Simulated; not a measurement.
**Sn3P2: a trial structure relaxed**

Aim: relax Sn3P2 from this start, Mg3P2 type (Pn-3m, No. 224), and see where it ends.

Computed with an electronic-structure code (DFT PBE, scalar-relativistic, plane waves, PAW, unless a step's input says otherwise).

## 1. The structure to begin with

The structure is cubic, space group Pn-3m (No. 224). The conventional cell has a = 6.351 Å, b = 6.351 Å, c = 6.351 Å, α = 90.00°, β = 90.00°, γ = 90.00°. Sn (site symmetry -42m) is surrounded by 4 P at 2.75 Å. P (site symmetry -3m) is surrounded by 6 Sn at 2.75 Å.

Coordinates:

```xyz
10
Lattice="6.3506 0.0000 0.0000 0.0000 6.3506 0.0000 0.0000 0.0000 6.3506" Properties=species:S:1:pos:R:3 pbc="T T T"
Sn    0.0000    3.1753    3.1753
Sn    0.0000    3.1753    0.0000
Sn    3.1753    0.0000    3.1753
Sn    0.0000    0.0000    3.1753
Sn    3.1753    0.0000    0.0000
Sn    3.1753    3.1753    0.0000
P     1.5877    1.5877    1.5877
P     1.5877    4.7630    4.7630
P     4.7630    4.7630    1.5877
P     4.7630    1.5877    4.7630
```

## 2. A first look at the start

input.yaml reads:

```yaml
crystal:
  lattice:
    - [6.3506143905, 0.0, 0.0]
    - [0.0, 6.3506143905, 0.0]
    - [0.0, 0.0, 6.3506143905]
  atoms:
    - { symbol: Sn, position: [0.0, 0.5, 0.5] }
    - { symbol: Sn, position: [0.0, 0.5, 0.0] }
    - { symbol: Sn, position: [0.5, 0.0, 0.5] }
    - { symbol: Sn, position: [0.0, 0.0, 0.5] }
    - { symbol: Sn, position: [0.5, 0.0, 0.0] }
    - { symbol: Sn, position: [0.5, 0.5, 0.0] }
    - { symbol: P, position: [0.25, 0.25, 0.25] }
    - { symbol: P, position: [0.25, 0.75, 0.75] }
    - { symbol: P, position: [0.75, 0.75, 0.25] }
    - { symbol: P, position: [0.75, 0.25, 0.75] }
basis:
  ecutwfc: 420
kpoints:
  mp_grid: { grid: [4, 4, 4] }
hamiltonian:
  xc: pbe
scf:
  occupations: { method: gaussian, width: 0.1 }
  lower_state_search: "off"
output:
  forces: true
  stress: true
  eigenvalues: true
```

Command:

```bash
$ dft run input.yaml --threads 1 --pin off --max-ram 2560MiB --backend cpu --events-out ev --progress --plain --runs-dir out
```

What it wrote, shortened:

```text
Warning: RAYON_NUM_THREADS=1 ignored (pool sized by the plan → 1); use --threads N
[...]
Pseudopotentials: kind: paw
Pseudopotential: Sn, paw, valence charge 14, recommended cutoff 420 eV (normal), Sn.paw
Pseudopotential: P, paw, valence charge 5, recommended cutoff 420 eV (normal), P.paw
Functional definition: PBE
[...]
Crystal: 10 atoms, lattice volume = 256.122 Å³
Basis set: ecut = 420 eV, 4945 PW (Γ), exchange–correlation on 90×90×90 points (8 copies of the dense FFT grid, shifted against one another)
Bands: 63, of which v1, the nominal top of the filled ones, is band 52 counted from 1 (51 counted from 0)
Symmetry: 48 space group operations
Space group: Pn-3m (ITA 224), of the structure as read, at distance tolerance 6.4e-5 Å
k-points: 10 of 64
[...]
SCF iter   1: F=—  HF=-39164.891860 eV  |F-HF|=—  |Δ(HF+E_count)|=         —  Δρ=1.60e-3  dr2=6.25e-3  ethr=1.77e-3  ⟨swp⟩=7.6  Hψ=2685  notcnv=0
[...]
SCF iter   6: F=-39164.892225 eV  HF=-39164.892225 eV  |F-HF|=5.36e-8  |Δ(HF+E_count)|=   5.33e-7  Δρ=5.22e-6  dr2=7.69e-8  ethr=9.62e-11  ⟨swp⟩=11.0  Hψ=3387  notcnv=0
[...]
SCF converged after 6 iterations
Free energy (F): -39164.892225 eV
[...]
E sigma→0 (E₀):  -39164.884313 eV
Entropy (-TS):   -0.015822 eV (-1.582 meV/atom)
Fermi energy:    8.945469 eV
[...]
--- Forces (eV/Å), atoms counted from 1 ---
  atom   1  Sn     0.00000000     0.00000000     0.00000000
  atom   2  Sn     0.00000000     0.00000000     0.00000000
  atom   3  Sn     0.00000000     0.00000000    -0.00000000
  atom   4  Sn     0.00000000     0.00000000     0.00000000
  atom   5  Sn     0.00000000     0.00000000    -0.00000000
  atom   6  Sn     0.00000000     0.00000000     0.00000000
  atom   7  P      0.00000000     0.00000000     0.00000000
  atom   8  P      0.00000000    -0.00000000    -0.00000000
[...]
--- Stress (GPa, compression-positive) ---
        6.898715      -0.000000       0.000000
        0.000000       6.898715       0.000000
        0.000000       0.000000       6.898715
  P = ⅓ Tr σ = 6.8987 GPa (68.987 kbar)
--- Band table (eV; the first three rows and the last of 10) ---
[...]
```

It took 5.5 s on 1 thread of Intel Xeon 6975P-C (Granite Rapids), shared host; peak memory 0.54 GiB.

Read-out: pressure 6.9 GPa, largest force 0.00 eV/Å, gap on this mesh none (metal). With stress or forces this large, a rough relaxation on a coarse mesh goes ahead of the careful one.

## 3. Coarse relaxation

input.yaml: that of step 2 with these lines changed.

```diff
@@ -29 +29,6 @@
   eigenvalues: true
+relax:
+  adjacent_minimum: "off"
+  f_tol: 0.04
+  max_steps: 70
+  cell: { stress_tol: 0.4 }
```

Command:

```bash
$ dft run input.yaml --threads 1 --pin off --max-ram 2560MiB --backend cpu --events-out ev --progress --plain --runs-dir out
```

What it wrote:

```text
Warning: RAYON_NUM_THREADS=1 ignored (pool sized by the plan → 1); use --threads N
Engine: dft, x86_64-unknown-linux-gnu
[... 4 set-up lines as earlier in the session ...]
  parameter kappa = 0.804
  parameter beta = 0.06672455060314922
  exchange = pbe_x(kappa = kappa, mu = beta*pi^2/3)
  correlation = pbe_c(beta = beta)
Crystal: 10 atoms, lattice volume = 256.122 Å³
Basis set: ecut = 420 eV, 4945 PW (Γ), exchange–correlation on 90×90×90 points (8 copies of the dense FFT grid, shifted against one another)
Bands: 63, of which v1, the nominal top of the filled ones, is band 52 counted from 1 (51 counted from 0)
[... 2 set-up lines as earlier in the session ...]
k-points: 10 of 64
Non-local potential: Sn, projectors of the file, l = 0: 2, l = 1: 2, l = 2: 2, l = 3: 2
Non-local potential: P, projectors of the file, l = 0: 2, l = 1: 2, l = 2: 2
PAW form: soft (Blöchl's): semilocal exchange-correlation on the pseudo side does not see the compensation charge
PAW one-centre angular grid: Sn, 590 points (default); XC on 64 Gauss nodes
PAW one-centre angular grid: P, 110 points (default); XC on 64 Gauss nodes
Initial density: superposition of atomic densities (neutral atoms: chi_scale 0, normalization atom), corrected by the library's trained network
Initial wavefunctions: pseudopotential atomic-orbital guess
Functional: x = pbe(κ = 0.804, μ = 0.2195149727645171), c = pbe(β = 0.06672455060314922)
SCF iter   1: F=—  HF=-39164.891860 eV  |F-HF|=—  |Δ(HF+E_count)|=         —  Δρ=1.60e-3  dr2=6.25e-3  ethr=1.77e-3  ⟨swp⟩=7.6  Hψ=2685  notcnv=0
preconditioner: auto → LDOS  [metal: Δε(μ)=0.103 eV  Ē_g=16.906 eV  σ=0.100 eV  W_gap=0.44  n_scr=56 (ndim 8)  ℏωp=23.7 eV  f_vac=0.045  D(μ)=3.11/eV (n_scr^D=18)  β→1.0]
SCF iter   2: F=—  HF=-39164.892978 eV  |F-HF|=—  |Δ(HF+E_count)|=   1.12e-3  Δρ=9.93e-4  dr2=1.81e-3  ethr=6.01e-6  ⟨swp⟩=3.0  Hψ=1330  notcnv=0  defer=5
SCF iter   3: F=—  HF=-39164.892315 eV  |F-HF|=—  |Δ(HF+E_count)|=   6.63e-4  Δρ=3.45e-4  dr2=2.81e-4  ethr=1.74e-6  ⟨swp⟩=2.0  Hψ=1113  notcnv=0  defer=5
SCF iter   4: F=—  HF=-39164.892249 eV  |F-HF|=—  |Δ(HF+E_count)|=   6.59e-5  Δρ=9.93e-5  dr2=2.53e-5  ethr=2.70e-7  ⟨swp⟩=2.0  Hψ=1113  notcnv=0  defer=5
SCF iter   5: F=—  HF=-39164.892225 eV  |F-HF|=—  |Δ(HF+E_count)|=   2.40e-5  Δρ=2.94e-5  dr2=2.41e-6  ethr=2.43e-8  ⟨swp⟩=2.0  Hψ=1128  notcnv=0  defer=5
SCF iter   6: F=-39164.892225 eV  HF=-39164.892225 eV  |F-HF|=5.36e-8  |Δ(HF+E_count)|=   5.33e-7  Δρ=5.22e-6  dr2=7.69e-8  ethr=9.62e-11  ⟨swp⟩=11.0  Hψ=3387  notcnv=0
SCF 1 converged in 6 iterations: F = -39164.892225 eV  dr2 = 7.69e-8
relax step   1: F+E_penalty+E_count = -39164.89222457 eV  Δ(F+E_penalty+E_count) = +0.000e0 eV  max|allowed force component| = 4.337e-18 eV/Å  Δτ_max = 0.0000 Å  P = +6.899 GPa  Ω = 256.122 Å³  (6 SCF iters, dr2 threshold 1.00e-7 eV, accepted)
Crystal: 10 atoms, lattice volume = 295.436 Å³
Basis set: ecut = 420 eV, 5743 PW (Γ), exchange–correlation on 90×90×90 points (8 copies of the dense FFT grid, shifted against one another)
Initial density: handed on by an earlier stage of this run
Initial wavefunctions: those handed on with the density
iter 1 solved again at ethr=6.19e-5 eV; its pass at ethr=3.10e-3 eV (dr2=6.44e-2 eV) is discarded
SCF iter   1: F=—  HF=-39165.512338 eV  |F-HF|=—  |Δ(HF+E_count)|=         —  Δρ=3.24e-3  dr2=6.52e-2  ethr=6.19e-5  ⟨swp⟩=2.3  Hψ=3854  notcnv=0
preconditioner: auto → LDOS  [insulator: Δε(μ)=0.201 eV  Ē_g=16.545 eV  σ=0.100 eV  W_gap=0.55  n_scr=56 (ndim 8)  ℏωp=22.0 eV  f_vac=0.090  D(μ)=3.01/eV (n_scr^D=18)  ε∞_Penn≈2.8  β→1.0]
SCF iter   2: F=—  HF=-39165.502623 eV  |F-HF|=—  |Δ(HF+E_count)|=   9.72e-3  Δρ=1.35e-3  dr2=7.10e-3  ethr=6.19e-5  ⟨swp⟩=2.0  Hψ=879  notcnv=0
SCF iter   3: F=—  HF=-39165.502284 eV  |F-HF|=—  |Δ(HF+E_count)|=   3.39e-4  Δρ=4.51e-4  dr2=1.30e-3  ethr=6.83e-6  ⟨swp⟩=3.2  Hψ=1343  notcnv=0
SCF iter   4: F=—  HF=-39165.502081 eV  |F-HF|=—  |Δ(HF+E_count)|=   2.03e-4  Δρ=1.25e-4  dr2=1.11e-4  ethr=1.25e-6  ⟨swp⟩=3.0  Hψ=1191  notcnv=0
SCF iter   5: F=—  HF=-39165.502035 eV  |F-HF|=—  |Δ(HF+E_count)|=   4.60e-5  Δρ=3.65e-5  dr2=5.88e-6  ethr=1.07e-7  ⟨swp⟩=2.0  Hψ=851  notcnv=0
SCF iter   6: F=-39165.502034 eV  HF=-39165.502034 eV  |F-HF|=1.19e-7  |Δ(HF+E_count)|=   9.05e-7  Δρ=4.05e-6  dr2=1.03e-7  ethr=9.62e-10  ⟨swp⟩=10.5  Hψ=3184  notcnv=0
SCF 2 converged in 6 iterations: F = -39165.502034 eV  dr2 = 1.03e-7
relax step   2: F+E_penalty+E_count = -39165.50203408 eV  Δ(F+E_penalty+E_count) = -6.098e-1 eV  max|allowed force component| = 9.714e-18 eV/Å  Δτ_max = 0.0000 Å  P = -0.943 GPa  Ω = 295.436 Å³  energy of the carried Pulay correction = -8.809e-3 eV  (6 SCF iters, dr2 threshold 1.00e-6 eV, accepted)
Crystal: 10 atoms, lattice volume = 290.084 Å³
Basis set: ecut = 420 eV, 5695 PW (Γ), exchange–correlation on 90×90×90 points (8 copies of the dense FFT grid, shifted against one another)
iter 1 solved again at ethr=7.39e-7 eV; its pass at ethr=3.10e-3 eV (dr2=7.69e-4 eV) is discarded
SCF iter   1: F=—  HF=-39165.521999 eV  |F-HF|=—  |Δ(HF+E_count)|=         —  Δρ=3.38e-4  dr2=6.91e-4  ethr=7.39e-7  ⟨swp⟩=3.4  Hψ=3327  notcnv=0
preconditioner: auto → LDOS  [metal: Δε(μ)=0.152 eV  Ē_g=16.583 eV  σ=0.100 eV  W_gap=0.48  n_scr=56 (ndim 8)  ℏωp=22.2 eV  f_vac=0.067  D(μ)=3.15/eV (n_scr^D=18)  β→1.0]
SCF iter   2: F=—  HF=-39165.521888 eV  |F-HF|=—  |Δ(HF+E_count)|=   1.12e-4  Δρ=1.36e-4  dr2=7.07e-5  ethr=6.64e-7  ⟨swp⟩=2.0  Hψ=879  notcnv=0
SCF iter   3: F=—  HF=-39165.521884 eV  |F-HF|=—  |Δ(HF+E_count)|=   3.26e-6  Δρ=4.95e-5  dr2=1.45e-5  ethr=6.80e-8  ⟨swp⟩=3.1  Hψ=1385  notcnv=0
SCF iter   4: F=—  HF=-39165.521882 eV  |F-HF|=—  |Δ(HF+E_count)|=   2.67e-6  Δρ=1.59e-5  dr2=1.69e-6  ethr=1.40e-8  ⟨swp⟩=3.0  Hψ=1186  notcnv=0
SCF iter   5: F=-39165.521881 eV  HF=-39165.521881 eV  |F-HF|=7.87e-8  |Δ(HF+E_count)|=   3.50e-7  Δρ=4.71e-6  dr2=1.11e-7  ethr=9.62e-10  ⟨swp⟩=9.0  Hψ=2668  notcnv=0
SCF 3 converged in 5 iterations: F = -39165.521881 eV  dr2 = 1.11e-7
relax step   3: F+E_penalty+E_count = -39165.52188121 eV  Δ(F+E_penalty+E_count) = -1.985e-2 eV  max|allowed force component| = 4.337e-18 eV/Å  Δτ_max = 0.0000 Å  P = -0.166 GPa  Ω = 290.084 Å³  energy of the carried Pulay correction = -7.684e-3 eV  (5 SCF iters, dr2 threshold 1.00e-6 eV, accepted)
Initial wavefunctions: pseudopotential atomic-orbital guess (no wavefunctions were taken with the density)
iter 1 solved again at ethr=5.48e-7 eV; its pass at ethr=3.10e-3 eV (dr2=5.70e-4 eV) is discarded
SCF iter   1: F=—  HF=-39165.530968 eV  |F-HF|=—  |Δ(HF+E_count)|=         —  Δρ=1.15e-4  dr2=5.99e-6  ethr=5.48e-7  ⟨swp⟩=3.7  Hψ=4160  notcnv=0
preconditioner: auto → LDOS  [metal: Δε(μ)=0.155 eV  Ē_g=16.583 eV  σ=0.100 eV  W_gap=0.49  n_scr=56 (ndim 8)  ℏωp=22.2 eV  f_vac=0.068  D(μ)=3.12/eV (n_scr^D=18)  β→1.0]
SCF iter   2: F=—  HF=-39165.530965 eV  |F-HF|=—  |Δ(HF+E_count)|=   3.35e-6  Δρ=4.49e-5  dr2=4.05e-6  ethr=5.76e-9  ⟨swp⟩=2.8  Hψ=1174  notcnv=0
SCF iter   3: F=—  HF=-39165.530962 eV  |F-HF|=—  |Δ(HF+E_count)|=   2.55e-6  Δρ=8.07e-6  dr2=1.28e-7  ethr=3.90e-9  ⟨swp⟩=2.0  Hψ=1151  notcnv=0
SCF iter   4: F=-39165.530962 eV  HF=-39165.530962 eV  |F-HF|=8.73e-10  |Δ(HF+E_count)|=   3.97e-8  Δρ=1.19e-6  dr2=2.26e-9  ethr=6.15e-12  ⟨swp⟩=7.7  Hψ=3204  notcnv=0
SCF 4 converged in 4 iterations: F = -39165.530962 eV  dr2 = 2.26e-9
relax step   4: F+E_penalty+E_count = -39165.53096202 eV  Δ(F+E_penalty+E_count) = -9.081e-3 eV  max|allowed force component| = 4.163e-18 eV/Å  Δτ_max = 0.0000 Å  P = -0.151 GPa  Ω = 290.084 Å³  stress off target by 1.51e-1 GPa  SCF on the basis re-selected at this cell (its energy is not comparable with the rows above)  (4 SCF iters)
basis re-selected at this cell: Δ(F+E_penalty+E_count) = -9.081e-3 eV, ΔP = +0.015 GPa vs the last step (what re-selecting the basis moved, of the pressure what is left beyond the Pulay correction that the steps carried, after the strain that the cell walked since its last selection, with what the two solves' SCF thresholds leave and, on support functions, any second-order correction that the steps lacked; it is no measure of the basis error at this ecutwfc). This SCF's stress stands 1.51e-1 GPa from its target on what of the cell is left free (relax.cell.stress_tol is 4.00e-1 GPa) and its largest allowed force component is 4.16e-18 eV/Å (relax.f_tol is 4.00e-2 eV/Å): within both
SCF converged after 4 iterations
Free energy (F): -39165.530962 eV
Harris-Foulkes:  -39165.530962 eV  (|F-HF|=8.73e-10)
Internal energy: -39165.515357 eV  (E = F + TS)
E sigma→0 (E₀):  -39165.523159 eV
Entropy (-TS):   -0.015605 eV (-1.561 meV/atom)
Fermi energy:    7.341828 eV
--- Per-component energies (eV) ---
  E_band       = -759.456472
  E_kinetic    = 1384.886513
  E_local      = -7366.138235  (includes V_loc(G=0)·N_el)
  E_nonlocal   = -60.102398
  E_hartree    = 4119.903445
  E_xc         = -2537.672739
  E_vxc        = -813.144688  (∫ρ·V_xc dr)
  E_paw        = -27084.752878  (= ΣΔE_a)
  E_vpaw       = -2144.768493  (= ΣTr[D̂ρ^β])
  E_aug_tail   = 0.000013  (compensation charges beyond the density's cutoff)
  E_ewald      = -7621.639078
  E_smearing   = -0.015605  (= −TS)
  E_closure    = -0.000000  (closes the sum)
  Σ components = -39165.530962   (vs F -39165.530962, Δ=0.00e0)
--- Forces (eV/Å), atoms counted from 1 ---
  atom   1  Sn     0.00000000    -0.00000000     0.00000000
  atom   2  Sn     0.00000000    -0.00000000    -0.00000000
  atom   3  Sn    -0.00000000     0.00000000     0.00000000
  atom   4  Sn     0.00000000    -0.00000000    -0.00000000
  atom   5  Sn    -0.00000000     0.00000000     0.00000000
  atom   6  Sn     0.00000000     0.00000000    -0.00000000
  atom   7  P      0.00000000     0.00000000    -0.00000000
  atom   8  P     -0.00000000     0.00000000    -0.00000000
  atom   9  P     -0.00000000     0.00000000    -0.00000000
  atom  10  P      0.00000000     0.00000000    -0.00000000
  max |Σ_I F_I| component: 1.45e-18 eV/Å
--- Stress (GPa, compression-positive) ---
       -0.150801       0.000000      -0.000000
        0.000000      -0.150801       0.000000
       -0.000000       0.000000      -0.150801
  P = ⅓ Tr σ = -0.1508 GPa (-1.508 kbar)
--- Band table (eV; the first three rows and the last of 10) ---
  k-point 0: bands = ["-14.4298", "-14.4050", "-14.4050", "-14.3571", "-14.3571", "-14.3571", "-14.3507", "-14.3507", "-14.3455", "-14.3455", "-14.3455", "-14.3289", "-14.2965", "-14.2965", "-14.2965", "-14.2885", "-14.2885", "-14.2885", "-14.2596", "-14.2596", "-14.2596", "-14.2572", "-14.2572", "-14.2572", "-14.2507", "-14.2330", "-14.2330", "-14.2000", "-14.2000", "-14.1736", "-4.7707", "-2.8737", "-2.8737", "-2.8737", "-1.3991", "-1.3991", "1.6269", "1.6269", "1.6976", "2.5672", "2.6038", "2.6038", "2.6038", "4.0842", "4.0842", "4.0842", "5.7517", "5.7517", "5.7517", "5.8559", "5.8559", "5.8559", "7.6389", "7.9501", "7.9501", "7.9501", "9.7044", "9.7044", "10.6813", "11.3736", "11.3736", "11.3736", "11.7783"]
  k-point 1: bands = ["-14.4203", "-14.4056", "-14.3863", "-14.3555", "-14.3520", "-14.3501", "-14.3501", "-14.3472", "-14.3389", "-14.3389", "-14.3364", "-14.3230", "-14.2988", "-14.2988", "-14.2953", "-14.2899", "-14.2899", "-14.2896", "-14.2647", "-14.2647", "-14.2623", "-14.2623", "-14.2594", "-14.2576", "-14.2560", "-14.2462", "-14.2334", "-14.2176", "-14.1994", "-14.1846", "-4.6046", "-3.4050", "-2.8632", "-2.8632", "-1.1866", "-0.7377", "0.5143", "1.3728", "1.7267", "2.0362", "2.5943", "2.5943", "3.8719", "3.8719", "4.1219", "4.7800", "5.3926", "5.3926", "5.9392", "6.0261", "6.6041", "6.6041", "6.7217", "8.5042", "8.5042", "8.5418", "8.9459", "9.5995", "10.1226", "10.1226", "10.2828", "11.1658", "11.2067"]
  k-point 2: bands = ["-14.4091", "-14.4091", "-14.3598", "-14.3598", "-14.3512", "-14.3512", "-14.3412", "-14.3412", "-14.3306", "-14.3306", "-14.3025", "-14.3025", "-14.2938", "-14.2938", "-14.2934", "-14.2934", "-14.2920", "-14.2920", "-14.2900", "-14.2900", "-14.2696", "-14.2696", "-14.2679", "-14.2679", "-14.2584", "-14.2584", "-14.2327", "-14.2327", "-14.1960", "-14.1960", "-4.1229", "-4.1229", "-2.8527", "-2.8527", "-0.5464", "-0.5464", "0.3715", "0.3715", "1.8075", "1.8075", "2.5672", "2.5672", "3.7853", "3.7853", "5.0737", "5.0737", "5.5476", "5.5476", "6.3274", "6.3274", "6.5550", "6.5550", "7.8034", "7.8034", "8.6113", "8.6113", "8.8461", "8.8461", "9.3232", "9.3232", "10.4655", "10.4655", "11.0301"]
  k-point 9: bands = ["-14.3210", "-14.3109", "-14.3109", "-14.3109", "-14.3083", "-14.3083", "-14.3072", "-14.3072", "-14.3072", "-14.3060", "-14.3060", "-14.3060", "-14.3001", "-14.3001", "-14.2993", "-14.2970", "-14.2970", "-14.2970", "-14.2953", "-14.2953", "-14.2953", "-14.2924", "-14.2924", "-14.2924", "-14.2867", "-14.2867", "-14.2867", "-14.2859", "-14.2859", "-14.2859", "-3.6401", "-3.6401", "-3.6401", "-2.8715", "-1.0981", "-1.0981", "-1.0981", "2.1083", "2.1083", "2.1083", "3.1643", "4.0562", "4.0562", "4.0562", "4.2978", "4.2978", "5.5864", "5.5864", "5.5864", "7.0438", "7.0438", "7.0438", "7.8274", "7.8274", "8.5181", "8.5181", "8.5181", "9.2915", "9.2915", "9.2915", "9.3228", "10.8142", "10.8142"]
--- Relaxed structure (3 steps of the walk, 3 accepted, 1 SCFs on fresh bases) ---
  F+E_penalty+E_count = -39165.53096202 eV   max|allowed force component| = 4.163e-18 eV/Å   (the final SCF, on the basis selected at the relaxed cell)
  cell:  # Å, volume = 290.0838 Å³
    - [6.619743189772775, -2.9530925813937614e-33, -1.0271626370065257e-33]
    - [1.2839532962581578e-34, 6.619743189772775, 6.419766481290785e-34]
    - [-1.0271626370065257e-33, 3.2098832406453924e-34, 6.619743189772775]
  atoms:
    - { symbol: Sn, position: [-5.772176415404165e-34, 0.5, 0.5] }
    - { symbol: Sn, position: [-4.938192957837013e-34, 0.5, -1.3596260141677739e-34] }
    - { symbol: Sn, position: [0.5, -3.978203761013383e-35, 0.5] }
    - { symbol: Sn, position: [-2.354107850678187e-34, 1.617639646352611e-34, 0.5] }
    - { symbol: Sn, position: [0.5, 3.812552217239992e-36, 1.6983133302451157e-34] }
    - { symbol: Sn, position: [0.5, 0.5, 1.799402234192649e-34] }
    - { symbol: P, position: [0.25, 0.25, 0.25] }
    - { symbol: P, position: [0.25, 0.7500000000000001, 0.7500000000000001] }
    - { symbol: P, position: [0.7500000000000001, 0.7500000000000001, 0.25] }
    - { symbol: P, position: [0.7500000000000001, 0.25, 0.7500000000000001] }
```

Wall time 29 s (1 thread of Intel Xeon 6975P-C (Granite Rapids), shared host); peak memory 0.57 GiB.

Relaxation path:

```
step  E - E(step 1) (eV/cell)  largest force component (eV/Å)  pressure (GPa)  volume (Å³)
   1                   0.0000                          0.0000            6.90       256.12
   2                  -0.6098                          0.0000           -0.94       295.44
   3                  -0.6297                          0.0000           -0.17       290.08
   4                  -0.6387                          0.0000           -0.15       290.08
```

Step 1 is the start. Step 4 repeats the geometry before it on a plane-wave basis chosen anew for that cell, so its energy need not be comparable with the rows above.

|  | before | after | change |
| --- | --- | --- | --- |
| a (Å) | 6.351 | 6.620 | +4.2 % |
| b (Å) | 6.351 | 6.620 | +4.2 % |
| c (Å) | 6.351 | 6.620 | +4.2 % |
| volume (Å³/atom) | 25.61 | 29.01 | +13.3 % |
| shortest distance (Å) | 2.750 | 2.866 | +4.2 % |
| space group (0.01 Å) | Pn-3m | Pn-3m | same |

The run keeps the 48 symmetry operations of the start, so it could not have lowered the symmetry.

(Continued in part 2 of 2.)
